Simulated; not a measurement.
# MgO2 (Pa-3): settings compared

The runs below take MgO2 through band structure, single point, equation of state, with PBEsol, LDA, r2SCAN+D4.

All numbers are computed with an electronic-structure code; they aren't measurements. Logs are shortened: lines on timing, memory, paths and dates and some standing lists are left out, and cuts for length are marked.

### 1 The structure

It takes space group Pa-3 (No. 205, cubic). The conventional cell has a = 4.829 Å, b = 4.829 Å, c = 4.829 Å, α = 90.00°, β = 90.00°, γ = 90.00°. Mg (site symmetry -3) is surrounded by 6 O at 2.07 Å. O (site symmetry 3) is surrounded by 1 O at 1.50 Å.

The cell is a database's computed one.

### 2 Band structure, PBEsol

input.yaml

```yaml
crystal:
  lattice:
    - [4.82861247, 0.0, 0.0]
    - [0.0, 4.82861247, 0.0]
    - [0.0, 0.0, 4.82861247]
  atoms:
    - { symbol: Mg, position: [0.0, 0.0, 0.0] }
    - { symbol: Mg, position: [0.5, 0.0, 0.5] }
    - { symbol: Mg, position: [0.5, 0.5, 0.0] }
    - { symbol: Mg, position: [0.0, 0.5, 0.5] }
    - { symbol: O, position: [0.58942444, 0.91057556, 0.08942444] }
    - { symbol: O, position: [0.91057556, 0.08942444, 0.58942444] }
    - { symbol: O, position: [0.08942444, 0.58942444, 0.91057556] }
    - { symbol: O, position: [0.41057556, 0.41057556, 0.41057556] }
    - { symbol: O, position: [0.58942444, 0.58942444, 0.58942444] }
    - { symbol: O, position: [0.91057556, 0.41057556, 0.08942444] }
    - { symbol: O, position: [0.08942444, 0.91057556, 0.41057556] }
    - { symbol: O, position: [0.41057556, 0.08942444, 0.91057556] }
hamiltonian:
  xc: pbesol
  pseudopotentials: { kind: paw }
kpoints:
  mp_grid: { grid: [6, 6, 6] }
  band_path:
    path:
      - [[0.0, 0.0, 0.0], [0.0, 0.5, 0.0], [0.5, 0.5, 0.0], [0.0, 0.0, 0.0], [0.5, 0.5, 0.5], [0.0, 0.5, 0.0]]
      - [[0.5, 0.5, 0.0], [0.5, 0.5, 0.5]]
    npoints: 10
scf:
  occupations: { method: fermi_dirac, width: 0.05 }
  n_extra_bands: 30
output:
  forces: true
  stress: true
  eigenvalues: true
  fatbands: false
  write_density: true
  write_potential: true
  elf: true
  volumetric_format: npy
```

Potentials or basis: built-in PAW.

Started as:

```console
> dft run input.yaml --threads 4 --pin off --max-ram 11264MiB --backend cpu --events-out ev --progress --plain --runs-dir out
```

Log:

```text
Warning: RAYON_NUM_THREADS=4 ignored (pool sized by the plan → 4); use --threads N
scf.n_extra_bands = 30 over 44 filled bands (N_el = 88.0): the run solves 74 bands
Engine: dft, aarch64-unknown-linux-gnu
Pseudopotentials: kind: paw
Pseudopotential: Mg, paw, valence charge 10, recommended cutoff 420 eV (normal), Mg.paw
Pseudopotential: O, paw, valence charge 6, recommended cutoff 420 eV (normal), O.paw
Functional definition: PBEsol
  exchange = pbesol_x
  correlation = pbesol_c
Crystal: 12 atoms, lattice volume = 112.582 Å³
Basis set: ecut = 420 eV, 2205 PW (Γ), exchange–correlation on 72×72×72 points (8 copies of the dense FFT grid, shifted against one another)
Bands: 74, of which v1, the nominal top of the filled ones, is band 44 counted from 1 (43 counted from 0)
Symmetry: 24 space group operations
Space group: Pa-3 (ITA 205), of the structure as read, at distance tolerance 4.8e-5 Å
k-points: 24 of 216
Non-local potential: Mg, projectors of the file, l = 0: 3, l = 1: 2, l = 2: 1
Non-local potential: O, projectors of the file, l = 0: 2, l = 1: 2, l = 2: 1
PAW form: soft (Blöchl's): semilocal exchange-correlation on the pseudo side does not see the compensation charge
PAW frozen core: Mg, regenerated for the run's functional, and the local potential with it (the file was generated under x = pbe(κ = 0.804, μ = 0.2195149727645171), c = pbe(β = 0.06672455060314922))
PAW frozen core: O, regenerated for the run's functional, and the local potential with it (the file was generated under x = pbe(κ = 0.804, μ = 0.2195149727645171), c = pbe(β = 0.06672455060314922))
PAW one-centre angular grid: Mg, 110 points (default); XC on 64 Gauss nodes
PAW one-centre angular grid: O, 110 points (default); XC on 64 Gauss nodes
Initial density: superposition of atomic densities (neutral atoms: chi_scale 0, normalization atom), corrected by the library's trained network
Initial wavefunctions: pseudopotential atomic-orbital guess
Functional: x = pbesol(κ = 0.804, μ = 0.12345679012345678), c = pbesol(β = 0.046)
SCF iter   1: F=—  HF=-12135.613624 eV  |F-HF|=—  |Δ(HF+E_count)|=         —  Δρ=1.84e-2  dr2=2.82e-1  ethr=1.77e-3  ⟨swp⟩=5.8  Hψ=7798  notcnv=0  defer=187
preconditioner: auto → Resta (q_TF=auto, 2.619 Å⁻¹)  ε∞=2.7  [insulator: Δε(μ)=3.840 eV  Ē_g=20.195 eV  σ=0.050 eV  W_gap=1.00  n_scr=32 (ndim 8)  ℏωp=26.2 eV  f_vac=0.000  D(μ)=0.00/eV (n_scr^D=0)  ε∞_Penn≈2.7]
SCF iter   2: F=—  HF=-12135.539163 eV  |F-HF|=—  |Δ(HF+E_count)|=   7.45e-2  Δρ=7.05e-3  dr2=5.13e-2  ethr=3.20e-4  ⟨swp⟩=2.0  Hψ=2164  notcnv=0  defer=620
SCF iter   3: F=—  HF=-12135.527135 eV  |F-HF|=—  |Δ(HF+E_count)|=   1.20e-2  Δρ=1.36e-3  dr2=1.15e-3  ethr=5.83e-5  ⟨swp⟩=2.0  Hψ=1913  notcnv=0  defer=620
SCF iter   4: F=—  HF=-12135.527351 eV  |F-HF|=—  |Δ(HF+E_count)|=   2.16e-4  Δρ=2.23e-4  dr2=3.22e-5  ethr=1.31e-6  ⟨swp⟩=2.9  Hψ=1864  notcnv=0  defer=620
SCF iter   5: F=—  HF=-12135.527338 eV  |F-HF|=—  |Δ(HF+E_count)|=   1.31e-5  Δρ=2.86e-5  dr2=3.85e-7  ethr=3.66e-8  ⟨swp⟩=2.0  Hψ=2212  notcnv=0  defer=620
SCF iter   6: F=-12135.527339 eV  HF=-12135.527339 eV  |F-HF|=1.25e-8  |Δ(HF+E_count)|=   7.89e-7  Δρ=9.37e-6  dr2=4.95e-8  ethr=1.14e-10  ⟨swp⟩=15.4  Hψ=13801  notcnv=0
SCF 1 converged in 6 iterations: F = -12135.527339 eV  dr2 = 4.95e-8
NSCF: frozen V_eff on 62 k-points
SCF converged after 6 iterations
Free energy (F): -12135.527339 eV
Harris-Foulkes:  -12135.527339 eV  (|F-HF|=1.25e-8)
Internal energy: -12135.527339 eV  (E = F + TS)
E sigma→0 (E₀):  -12135.527339 eV
Fermi energy:    8.879013 eV
--- Per-component energies (eV) ---
  E_band       = -1312.488121
  E_kinetic    = 1705.942303
  E_local      = -8008.574025  (includes V_loc(G=0)·N_el)
  E_nonlocal   = 771.111992
  E_hartree    = 2751.759741
  E_xc         = -700.191210
  E_vxc        = -900.285061  (∫ρ·V_xc dr)
  E_paw        = -2338.558820  (= ΣΔE_a)
  E_vpaw       = -384.213772  (= ΣTr[D̂ρ^β])
  E_aug_tail   = 0.019708  (compensation charges beyond the density's cutoff)
  E_ewald      = -6317.554781
  E_core_change = 0.517752  (= ΣΔE_core)
  E_smearing   = -0.000000  (= −TS)
  E_closure    = -0.000000  (closes the sum)
  Σ components = -12135.527339   (vs F -12135.527339, Δ=0.00e0)
--- Forces (eV/Å), atoms counted from 1 ---
  atom   1  Mg     0.00000000    -0.00000000    -0.00000000
  atom   2  Mg     0.00000000    -0.00000000     0.00000000
  atom   3  Mg     0.00000000    -0.00000000     0.00000000
  atom   4  Mg     0.00000000    -0.00000000    -0.00000000
  atom   5  O     -0.20607566     0.20607566    -0.20607566
  atom   6  O      0.20607566    -0.20607566    -0.20607566
  atom   7  O     -0.20607566    -0.20607566     0.20607566
  atom   8  O      0.20607566     0.20607566     0.20607566
  atom   9  O     -0.20607566    -0.20607566    -0.20607566
  atom  10  O      0.20607566     0.20607566    -0.20607566
  atom  11  O     -0.20607566     0.20607566     0.20607566
  atom  12  O      0.20607566    -0.20607566     0.20607566
  max |Σ_I F_I| component: 5.55e-17 eV/Å
--- Stress (GPa, compression-positive) ---
        0.448311       0.000000       0.000000
        0.000000       0.448311       0.000000
        0.000000       0.000000       0.448311
  P = ⅓ Tr σ = 0.4483 GPa (4.483 kbar)
--- Band table (eV; the first three rows and the last of 24) ---
  k-point 0: bands = ["-65.2922", "-65.2904", "-65.2904", "-65.2904", "-32.2598", "-32.2598", "-32.2598", "-32.2505", "-32.2464", "-32.2464", "-32.2464", "-32.2447", "-32.2447", "-32.2378", "-32.2378", "-32.2378", "-14.1363", "-13.3168", "-13.3168", "-13.3168", "-7.6840", "-7.6840", "-7.6840", "-7.2486", "1.0012", "1.3909", "1.3909", "1.3909", "1.7657", "1.7657", "1.7657", "2.6903", "2.6903", "3.7115", "3.7115", "3.7115", "4.9940", "4.9940", "4.9940", "6.4668", "6.4668", "6.4668", "6.9701", "6.9701", "11.4757", "11.4937", "11.4937", "11.4937", "13.3816", "17.7540", "17.7540", "17.7540", "18.6029", "18.6029", "18.6029", "19.3809", "19.3809", "19.3809", "21.2576", "21.2576", "21.3963", "21.4587", "21.4587", "21.4587", "21.4663", "21.4663", "21.4663", "24.3317", "24.3317", "24.3317", "27.2310", "28.8403", "28.8403", "29.7927"]
  k-point 1: bands = ["-65.2921", "-65.2905", "-65.2904", "-65.2904", "-32.2589", "-32.2589", "-32.2585", "-32.2504", "-32.2473", "-32.2466", "-32.2458", "-32.2454", "-32.2445", "-32.2394", "-32.2383", "-32.2383", "-14.0822", "-13.3720", "-13.3103", "-13.3102", "-7.6839", "-7.6822", "-7.6648", "-7.2889", "0.8627", "1.0179", "1.2467", "1.3282", "1.9168", "1.9256", "2.2260", "2.5480", "2.7723", "3.5178", "3.5607", "3.7147", "5.1486", "5.2253", "5.2571", "6.4424", "6.4587", "6.5464", "6.8778", "6.9622", "11.2348", "11.3783", "11.4505", "11.4536", "13.8199", "17.5279", "17.7107", "17.7861", "18.3960", "18.4405", "18.6497", "19.3466", "19.5314", "19.7833", "20.4337", "20.4356", "21.1610", "21.3403", "21.5002", "21.5190", "21.8018", "22.1757", "22.8848", "23.7350", "24.5132", "24.5304", "27.3249", "27.3270", "28.8832", "29.0744"]
  k-point 2: bands = ["-65.2918", "-65.2909", "-65.2904", "-65.2904", "-32.2564", "-32.2564", "-32.2548", "-32.2509", "-32.2497", "-32.2470", "-32.2469", "-32.2443", "-32.2437", "-32.2436", "-32.2399", "-32.2399", "-13.9336", "-13.5230", "-13.2972", "-13.2970", "-7.6823", "-7.6795", "-7.6058", "-7.3900", "0.6452", "0.6777", "1.1006", "1.1966", "2.1170", "2.2382", "2.3294", "2.7476", "2.9233", "3.2267", "3.2617", "3.6527", "5.5583", "5.6864", "5.7266", "6.3624", "6.3859", "6.5776", "6.7085", "6.9287", "10.9281", "11.1195", "11.3722", "11.3962", "14.7019", "16.6925", "17.5629", "17.6680", "18.3112", "18.7143", "18.9372", "19.2399", "19.4743", "19.8506", "19.8566", "20.4234", "20.7899", "21.5774", "21.6691", "21.8805", "22.2415", "22.3401", "22.5563", "24.5654", "25.1680", "25.2327", "25.2485", "27.6058", "27.6740", "27.9778"]
  k-point 23: bands = ["-65.2909", "-65.2909", "-65.2909", "-65.2909", "-32.2635", "-32.2635", "-32.2635", "-32.2635", "-32.2411", "-32.2411", "-32.2411", "-32.2411", "-32.2401", "-32.2401", "-32.2401", "-32.2401", "-13.4541", "-13.4541", "-13.4541", "-13.4541", "-7.7358", "-7.7358", "-7.7358", "-7.7358", "1.3873", "1.3873", "1.3873", "1.3873", "1.5179", "1.5179", "1.5179", "1.5179", "3.6426", "3.6426", "3.6426", "3.6426", "6.2221", "6.2221", "6.2221", "6.2221", "6.4018", "6.4018", "6.4018", "6.4018", "11.4217", "11.4217", "11.4217", "11.4217", "16.2968", "16.2968", "16.2968", "16.2968", "18.2401", "18.2401", "18.2401", "18.2401", "21.8181", "21.8181", "21.8181", "21.8181", "22.1365", "22.1365", "22.1365", "22.1365", "22.4916", "22.4916", "22.4916", "22.4916", "22.8073", "22.8073", "22.8073", "22.8073", "27.9269", "27.9269"]
```

Run time: 7.7 s. Hardware: 4 threads of Arm Neoverse V2, shared host; peak memory 0.69 GiB.

Results:

```yaml
Free_energy: -12135.5273 eV
Pressure: 0.4 GPa
Largest_force: 0.357 eV/Å
Band_gap_on_the_k_mesh: 3.87 eV, indirect (least direct gap 4.00 eV)
Band_gap_along_the_path: 3.86 eV, indirect (least direct gap 3.98 eV)
```

Forces in eV/Å, atoms in the order of the input:
```
Mg   0.000  0.000  0.000
Mg   0.000  0.000  0.000
Mg   0.000  0.000  0.000
Mg   0.000  0.000  0.000
O   -0.206  0.206 -0.206
O    0.206 -0.206 -0.206
O   -0.206 -0.206  0.206
O    0.206  0.206  0.206
O   -0.206 -0.206 -0.206
O    0.206  0.206 -0.206
O   -0.206  0.206  0.206
O    0.206 -0.206  0.206
```

Levels at the corners of the path, in eV from the valence-band top:
| point | band 41 | band 42 | band 43 | band 44 | band 45 | band 46 | band 47 | band 48 |
| --- | --- | --- | --- | --- | --- | --- | --- | --- |
| Γ | -0.50 | -0.50 | 0.00 | 0.00 | 4.51 | 4.52 | 4.52 | 4.52 |
| X | -0.73 | -0.73 | -0.12 | -0.12 | 3.94 | 3.94 | 4.38 | 4.38 |
| M | -0.49 | -0.49 | -0.49 | -0.49 | 4.15 | 4.15 | 4.15 | 4.15 |
| Γ | -0.50 | -0.50 | 0.00 | 0.00 | 4.51 | 4.52 | 4.52 | 4.52 |
| R | -0.57 | -0.57 | -0.57 | -0.57 | 4.45 | 4.45 | 4.45 | 4.45 |
| X | -0.73 | -0.73 | -0.12 | -0.12 | 3.94 | 3.94 | 4.38 | 4.38 |
| M | -0.49 | -0.49 | -0.49 | -0.49 | 4.15 | 4.15 | 4.15 | 4.15 |
| R | -0.57 | -0.57 | -0.57 | -0.57 | 4.45 | 4.45 | 4.45 | 4.45 |

Caveat: the pressure holds a Pulay correction of +0.9 GPa for the finite cutoff; the PAW data sets come from PBE, with cores solved anew for the run's functional, which leaves a small shift of forces and pressure. A hybrid or GW would open this gap; PBEsol tends to underestimate it.

(Continued in part 2 of 2.)
